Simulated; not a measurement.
# TaF4: one candidate of a structure search

Computed with an electronic-structure code (DFT PBE, scalar-relativistic, plane waves, PAW, unless a step's input says otherwise).

**1. The structure to begin with**

Symmetry: P4/mmm, No. 123, tetragonal system. Conventional cell: a = 4.206 Å, b = 4.206 Å, c = 5.949 Å, α = 90.00°, β = 90.00°, γ = 90.00°. Ta (site symmetry 4/mmm) has 8 F at 2.58 Å as nearest neighbours. F (site symmetry 2mm) is surrounded by 2 Ta at 2.58 Å.

As a file:

```cif
data_structure
_symmetry_space_group_name_H-M 'P 1'
_symmetry_Int_Tables_number 1
_cell_length_a 4.2064
_cell_length_b 4.2064
_cell_length_c 5.9487
_cell_angle_alpha 90.000
_cell_angle_beta 90.000
_cell_angle_gamma 90.000
_cell_volume 105.26
loop_
_atom_site_label
_atom_site_type_symbol
_atom_site_fract_x
_atom_site_fract_y
_atom_site_fract_z
_atom_site_occupancy
Ta1 Ta 0.00000 0.00000 0.00000 1
F1 F 0.50000 0.00000 0.25000 1
F2 F 0.00000 0.50000 0.75000 1
F3 F 0.50000 0.00000 0.75000 1
F4 F 0.00000 0.50000 0.25000 1
```

The cell is invented: ordered vacancies on the cation sites of fluorite (P4/mmm, No. 123). Its size is a rough estimate.

**2. A first look at the guess**

The input, input.yaml:

```yaml
crystal:
  lattice:
    - [4.2063901, 0.0, 0.0]
    - [0.0, 4.2063901, 0.0]
    - [0.0, 0.0, 5.94873392]
  atoms:
    - { symbol: Ta, position: [0.0, 0.0, 0.0] }
    - { symbol: F, position: [0.5, 0.0, 0.25] }
    - { symbol: F, position: [0.0, 0.5, 0.75] }
    - { symbol: F, position: [0.5, 0.0, 0.75] }
    - { symbol: F, position: [0.0, 0.5, 0.25] }
basis:
  ecutwfc: 420
kpoints:
  mp_grid: { grid: [4, 4, 4] }
hamiltonian:
  xc: pbe
scf:
  occupations: { method: gaussian, width: 0.1 }
  lower_state_search: "off"
output:
  forces: true
  stress: true
  eigenvalues: true
```

Launch:

```console
> dft run input.yaml --threads 1 --pin off --max-ram 2048MiB --backend cpu --events-out ev --progress --plain --runs-dir out
```

Q: Estimate wall time and peak memory on 1 thread of Intel Xeon Platinum 8488C (Sapphire Rapids), shared host.

About 1.9 s, with a peak of 0.41 GiB.
